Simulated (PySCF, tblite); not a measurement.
# C5H9BF2: geometry, infrared bands and NMR shifts

Wanted: the infrared bands and NMR shifts of C5H9BF2 (`C=C(C)CCB(F)F`), by calculation.

Programs: tblite 0.8.0 and PySCF 2.14.0, with density-fitted response routines of our own. Each step states its level of theory. These are calculated values for one molecule in the gas phase, unless marked as measured. Atoms count from 0, in the outputs and in this text.

### Step 1. Starting geometry

17 atoms, charge 0, multiplicity 1; geometry from: force field or distance geometry start.

Bonds of the start (Å): C0–C1 1.31, C1–C2 1.50, C1–C3 1.48, C3–C4 1.49, C4–B5 1.57, B5–F6 1.46, B5–F7 1.45, C0–H8 1.06, C0–H9 1.11, C2–H10 1.09, C2–H11 1.14, C2–H12 1.12, C3–H13 1.13, C3–H14 1.13, C4–H15 1.11, C4–H16 1.12.

### Step 2. Relaxing the molecule with GFN2-xTB

The job: settings as JSON, then the geometry in Å.

```
{"job": {"kind": "relax", "xc": "GFN2-xTB", "basis": "xTB"}, "charge": 0, "multiplicity": 1}
C     -0.716600     0.160600    -1.376400
C     -0.818500     0.199500    -0.069100
C     -1.980200     0.904900     0.565900
C      0.150400    -0.404000     0.875800
C      1.323800    -1.083900     0.265800
B      2.120900    -0.019400    -0.574100
F      2.374600     1.265900     0.069500
F      2.773000    -0.355300    -1.825800
H      0.041600    -0.299400    -1.955300
H     -1.536500     0.669500    -1.925400
H     -1.684300     1.770900     1.148800
H     -2.733900     1.156000    -0.248900
H     -2.514200     0.173400     1.222400
H      0.478500     0.437100     1.551800
H     -0.345700    -1.159900     1.557700
H      1.048900    -1.952500    -0.367800
H      2.011000    -1.451300     1.075100
```

Started as:

```bash
$ OMP_NUM_THREADS=1 python probes_run.py task.json out
```

One launch serves the whole session: the jobs run in the order shown.

Standard output:

```text
step      E/eV     max force
  0    -708.34211    3.652
  1    -708.92260    2.504
  2    -709.11150    2.072
  3    -709.17871    0.837
  4    -709.22375    0.476
  5    -709.24151    0.400
  6    -709.25401    0.311
  7    -709.26328    0.220
  8    -709.27021    0.262
  9    -709.27483    0.181
 10    -709.27784    0.142
 11    -709.28043    0.133
 12    -709.28292    0.152
 13    -709.28536    0.136
 14    -709.28772    0.151
 15    -709.28990    0.125
 16    -709.29162    0.096
 17    -709.29266    0.070
 18    -709.29323    0.050
 19    -709.29360    0.049
 20    -709.29391    0.045
 21    -709.29421    0.047
 22    -709.29447    0.043
 23    -709.29470    0.040
 24    -709.29494    0.045
 25    -709.29522    0.042
 26    -709.29554    0.057
 27    -709.29587    0.048
 28    -709.29615    0.045
 29    -709.29640    0.036
 30    -709.29664    0.033
 31    -709.29687    0.039
 32    -709.29706    0.035
 33    -709.29724    0.030
 34    -709.29744    0.038
 35    -709.29767    0.038
 36    -709.29788    0.031
 37    -709.29806    0.032
 38    -709.29822    0.034
 39    -709.29840    0.030
 40    -709.29857    0.031
 41    -709.29869    0.023
 42    -709.29877    0.025
 43    -709.29886    0.027
 44    -709.29902    0.042
 45    -709.29926    0.054
 46    -709.29950    0.047
 47    -709.29971    0.037
 48    -709.29989    0.036
 49    -709.30007    0.035
 50    -709.30026    0.037
 51    -709.30040    0.025
 52    -709.30049    0.026
 53    -709.30057    0.029
 54    -709.30066    0.031
 55    -709.30081    0.033
 56    -709.30089    0.028
 57    -709.30101    0.030
 58    -709.30110    0.023
 59    -709.30117    0.018
 60    -709.30123    0.017
 61    -709.30130    0.023
 62    -709.30139    0.024
 63    -709.30146    0.017
 64    -709.30150    0.015
 65    -709.30152    0.012
 66    -709.30155    0.016
 67    -709.30160    0.017
 68    -709.30164    0.015
 69    -709.30168    0.020
 70    -709.30173    0.018
 71    -709.30177    0.017
 72    -709.30181    0.013
 73    -709.30184    0.014
 74    -709.30187    0.015
 75    -709.30191    0.016
 76    -709.30195    0.014
 77    -709.30197    0.008
```

Along the way: (not every step is listed)

| step | energy from step 0 (eV) | largest force (eV/Å) |
| --- | --- | --- |
| 0 | 0.0000 | 3.6521 |
| 1 | -0.5805 | 2.5039 |
| 2 | -0.7694 | 2.0718 |
| 3 | -0.8366 | 0.8366 |
| 4 | -0.8816 | 0.4760 |
| 5 | -0.8994 | 0.3998 |
| 6 | -0.9119 | 0.3115 |
| 7 | -0.9212 | 0.2204 |
| 8 | -0.9281 | 0.2617 |
| 14 | -0.9456 | 0.1511 |
| 20 | -0.9518 | 0.0452 |
| 26 | -0.9534 | 0.0569 |
| 32 | -0.9549 | 0.0345 |
| 38 | -0.9561 | 0.0340 |
| 44 | -0.9569 | 0.0421 |
| 50 | -0.9581 | 0.0366 |
| 56 | -0.9588 | 0.0276 |
| 62 | -0.9593 | 0.0245 |
| 68 | -0.9595 | 0.0148 |
| 72 | -0.9597 | 0.0133 |
| 73 | -0.9597 | 0.0139 |
| 74 | -0.9598 | 0.0147 |
| 75 | -0.9598 | 0.0159 |
| 76 | -0.9598 | 0.0136 |
| 77 | -0.9599 | 0.0082 |

Close pairs (by a distance rule), those that changed most:

| bond | before (Å) | after (Å) | change (Å) |
| --- | --- | --- | --- |
| B5–F6 | 1.460 | 1.318 | -0.142 |
| B5–F7 | 1.451 | 1.321 | -0.130 |
| C2–H11 | 1.138 | 1.086 | -0.052 |
| C3–C4 | 1.487 | 1.534 | +0.047 |
| C3–H14 | 1.132 | 1.094 | -0.038 |
| C3–H13 | 1.128 | 1.094 | -0.034 |
| C0–H9 | 1.110 | 1.077 | -0.034 |
| C4–H16 | 1.123 | 1.094 | -0.030 |

The end geometry stands in the next job.

### Step 3. Vibrational analysis with GFN2-xTB

The job: settings as JSON, then the geometry in Å.

```
{"job": {"kind": "ir", "xc": "GFN2-xTB", "basis": "xTB"}, "charge": 0, "multiplicity": 1}
C     -0.712651     0.215780    -1.371668
C     -0.863698     0.214250    -0.057906
C     -2.052815     0.848815     0.601655
C      0.119876    -0.389517     0.908787
C      1.342794    -1.045086     0.254448
B      2.205840    -0.046346    -0.614320
F      2.318009     1.238643    -0.343212
F      2.935668    -0.433435    -1.644764
H      0.136070    -0.223793    -1.867331
H     -1.441323     0.674604    -2.018075
H     -1.731308     1.681377     1.226874
H     -2.755803     1.221452    -0.137953
H     -2.564362     0.131875     1.242777
H      0.459441     0.403287     1.581188
H     -0.403643    -1.129430     1.521361
H      1.027197    -1.901530    -0.343490
H      1.973709    -1.448915     1.051717
```

Standard output:

```text
mode    cm-1     km/mol
  1      32.1      0.61
  2      49.4      0.14
  3      76.3      0.22
  4     130.8      0.39
  5     159.6      0.78
  6     273.2      5.05
  7     310.4      1.87
  8     391.1     29.43
  9     420.5     11.53
 10     422.8      8.35
 11     466.7     23.28
 12     537.7      6.61
 13     669.3      2.79
 14     733.5      9.80
 15     784.9     65.09
 16     876.6     29.03
 17     889.1     25.90
 18     949.1      6.21
 19     964.2      1.36
 20    1013.5      4.95
 21    1039.1      8.06
 22    1077.4      1.99
 23    1121.0     11.08
 24    1183.5     10.05
 25    1226.5    152.03
 26    1240.2    102.14
 27    1275.9    375.84
 28    1322.8    152.52
 29    1352.6      3.70
 30    1401.2      4.09
 31    1426.6      4.08
 32    1460.1      2.40
 33    1464.4     10.15
 34    1481.0      5.08
 35    1485.8      4.87
 36    1736.8     26.87
 37    2942.5     30.34
 38    2953.9     14.15
 39    2967.2     34.42
 40    2998.6     20.28
 41    3002.8     33.67
 42    3016.9     34.64
 43    3052.6     25.69
 44    3107.9     18.86
 45    3124.6     62.10
```

Which atoms move in the most intense modes:

| cm⁻¹ | km/mol | atoms |
| --- | --- | --- |
| 785 | 65.1 | C4 22 %, H16 20 %, H15 12 %, B5 10 % |
| 1226 | 152.0 | B5 29 %, C1 22 %, H14 15 % |
| 1240 | 102.1 | C1 23 %, H13 23 %, B5 22 % |
| 1276 | 375.8 | B5 69 %, F6 20 % |
| 1323 | 152.5 | H15 27 %, C4 27 %, B5 19 % |
| 2967 | 34.4 | H13 61 %, H14 25 % |
| 3017 | 34.6 | H12 58 %, H10 37 % |
| 3125 | 62.1 | H9 51 %, H8 39 % |

### Step 4. Shielding tensors: PBE0/pcSseg-1

Settings changed since step 3:

```diff
@@ -1,2 +1,2 @@
-{"job": {"kind": "ir", "xc": "GFN2-xTB", "basis": "xTB"}, "charge": 0, "multiplicity": 1}
+{"job": {"kind": "nmr", "xc": "PBE0", "basis": "pcSseg-1"}, "charge": 0, "multiplicity": 1}
 C     -0.712651     0.215780    -1.371668
```

Method: GIAO PBE0/pcSseg-1 NMR shielding, non-relativistic, gas phase.

Standard output:

```text
coarse grid: 14272 points
cycle   1  E = -419.9456872560  dE =  8.467e-01  |g| = 6.951e-01  |ddm| = 3.598e+00
cycle   2  E = -419.9057341685  dE =  3.995e-02  |g| = 8.994e-01  |ddm| = 9.797e-01
cycle   3  E = -420.0368905914  dE = -1.312e-01  |g| = 6.958e-02  |ddm| = 5.306e-01
cycle   4  E = -420.0377777345  dE = -8.871e-04  |g| = 2.610e-02  |ddm| = 6.868e-02
cycle   5  E = -420.0379261358  dE = -1.484e-04  |g| = 3.890e-03  |ddm| = 2.377e-02
cycle   6  E = -420.0379283648  dE = -2.229e-06  |g| = 2.305e-03  |ddm| = 5.161e-03
final grid: 138808 points
cycle   7  E = -420.0942977312  dE = -7.052e-05  |g| = 9.652e-03  |ddm| = 3.534e-02
cycle   8  E = -420.0942800395  dE =  1.769e-05  |g| = 1.267e-02  |ddm| = 1.983e-02
cycle   9  E = -420.0943207718  dE = -4.073e-05  |g| = 2.085e-03  |ddm| = 1.204e-02
cycle  10  E = -420.0943218309  dE = -1.059e-06  |g| = 2.368e-04  |ddm| = 1.768e-03
cycle  11  E = -420.0943218439  dE = -1.298e-08  |g| = 6.550e-05  |ddm| = 2.969e-04
cycle  12  E = -420.0943218448  dE = -8.541e-10  |g| = 2.427e-05  |ddm| = 7.738e-05
converged SCF energy = -420.0943218448

GIAO shielding tensors (ppm)
atom      isotropic    diamagn.    paramagn.     s11        s22        s33       span
  0 C       73.784     256.613    -182.829    -26.388     91.498    156.241    182.629
  1 C       30.590     262.339    -231.749    -89.448     20.744    160.475    249.923
  2 C      159.384     246.086     -86.702    142.020    147.465    188.667     46.647
  3 C      152.874     249.818     -96.944    140.120    146.445    172.058     31.938
  4 C      174.460     254.759     -80.299    169.078    170.572    183.729     14.651
  5 B       71.170     193.563    -122.393     42.045     80.503     90.963     48.918
  6 F      245.269     470.913    -225.644     64.046    289.237    382.524    318.479
  7 F      237.580     465.430    -227.850     62.266    291.856    358.619    296.353
  8 H       27.109      34.606      -7.497     24.053     26.264     31.009      6.956
  9 H       26.520      32.079      -5.559     24.496     25.108     29.955      5.459
 10 H       29.761      29.386       0.376     26.060     28.253     34.971      8.912
 11 H       29.695      29.686       0.009     25.510     28.430     35.147      9.637
 12 H       29.919      29.126       0.793     26.036     28.444     35.277      9.241
 13 H       29.488      32.793      -3.305     25.233     29.439     33.792      8.559
 14 H       29.593      32.123      -2.531     24.219     29.491     35.068     10.850
 15 H       30.519      32.397      -1.878     26.812     28.494     36.251      9.440
 16 H       30.551      29.429       1.122     25.758     28.619     37.275     11.517
```

It took 28 s on 1 thread of Arm Neoverse V1, shared host; peak memory 0.86 GiB.

The references, computed at this level on geometries of the same kind, shield at (ppm): ¹H TMS 31.72, ¹³C TMS 186.9, ¹⁹F CFCl3 170.9, ¹¹B BF3·OEt2 100.1. Their shielding less the atom's gives the shift. The references are single molecules in the gas phase, so shifts against H2O, NH3, PH3, H3PO4 or CFCl3 are not on the usual liquid scales and can be off by tens of ppm. Atoms listed in one row are averaged.

| atoms | environment | σ (ppm) | δ (ppm) | δ scaled to CDCl3 |
| --- | --- | --- | --- | --- |
| C1 | fully substituted alkene carbon | 30.6 | 156.3 | 150.7 |
| C0 | terminal =CH2 carbon | 73.8 | 113.1 | 108.5 |
| C3 | allylic sp3 CH2 | 152.9 | 34.1 | 31.3 |
| C2 | allylic methyl carbon | 159.4 | 27.5 | 25.0 |
| C4 | sp3 CH2 bonded to B | 174.5 | 12.5 | 10.3 |
| H9 | hydrogen on a terminal =CH2 carbon | 26.52 | 5.20 | 5.00 |
| H8 | hydrogen on a terminal =CH2 carbon | 27.11 | 4.61 | 4.45 |
| H13, H14 | hydrogen on an allylic sp3 CH2 | 29.54 | 2.18 | 2.16 |
| H10, H11, H12 | hydrogen on an allylic methyl carbon | 29.79 | 1.92 | 1.92 |
| H15, H16 | hydrogen on an sp3 CH2 bonded to B | 30.53 | 1.18 | 1.22 |
| B5 | boron bonded to C, 2 F | 71.2 | 28.9 | – |
| F6, F7 | fluorine bonded to B | 241.4 | -70.5 | – |

The scaled column applies a straight-line fit of computed shieldings to shifts measured in CDCl3, and one for carbons that bear F (root-mean-square error 0.16 ppm for H, 1.9 ppm for C).

Charges from the same density, by scheme (e):

| atoms | Mulliken | IAO | Hirshfeld | ESP fit |
| --- | --- | --- | --- | --- |
| C0 | -0.09 | -0.35 | -0.12 | -0.65 |
| C1 | -0.44 | 0.04 | 0.02 | 0.36 |
| C2 | -0.16 | -0.42 | -0.12 | -0.64 |
| C3 | -0.15 | -0.25 | -0.07 | -0.05 |
| C4 | -0.49 | -0.46 | -0.15 | -0.47 |
| B5 | 0.76 | 0.72 | 0.31 | 0.73 |
| F6, F7 | -0.29 | -0.32 | -0.14 | -0.30 |

Mayer bond orders: C0–C1 1.96, C1–C2 1.07, C1–C3 1.01, C3–C4 1.05, C4–B5 0.98, B5–F6 1.12, B5–F7 1.11.

### Step 5. What came out

| quantity | value |
| --- | --- |
| strongest single infrared mode (GFN2-xTB) | 1276 cm⁻¹, 376 km/mol |
| zero-point energy (GFN2-xTB) | 83.8 kcal/mol |
| ¹³C shifts against TMS (PBE0/pcSseg-1) | 156.3, 113.1, 34.1, 27.5, 12.5 ppm |
| ¹H shifts against TMS (PBE0/pcSseg-1, means over atoms taken as alike) | 5.20, 4.61, 2.18, 1.92, 1.18 ppm |
| ¹¹B shifts against BF3·OEt2 (PBE0/pcSseg-1) | 28.9 ppm |
| ¹⁹F shifts against CFCl3 (PBE0/pcSseg-1, means over atoms taken as alike) | -70.5 ppm |

What this shows: Relaxing lowered the energy by 0.960 eV in 77 steps; the close pair that moved most is B5–F6, from 1.460 to 1.318 Å. All 45 modes are real, so the xTB geometry is a minimum. The strongest single mode, at 1276 cm⁻¹, moves mainly B5. Unscaled tight-binding wavenumbers are off by several per cent, some by more. Its intensities can rank the bands wrongly. The most deshielded carbon is C1 (fully substituted alkene carbon), at 156.3 ppm: an sp2 carbon of a C=C bond. At PBE0/pcSseg-1: The largest span, 307 ppm, is at F6, F7, where the paramagnetic term is -227 ppm.
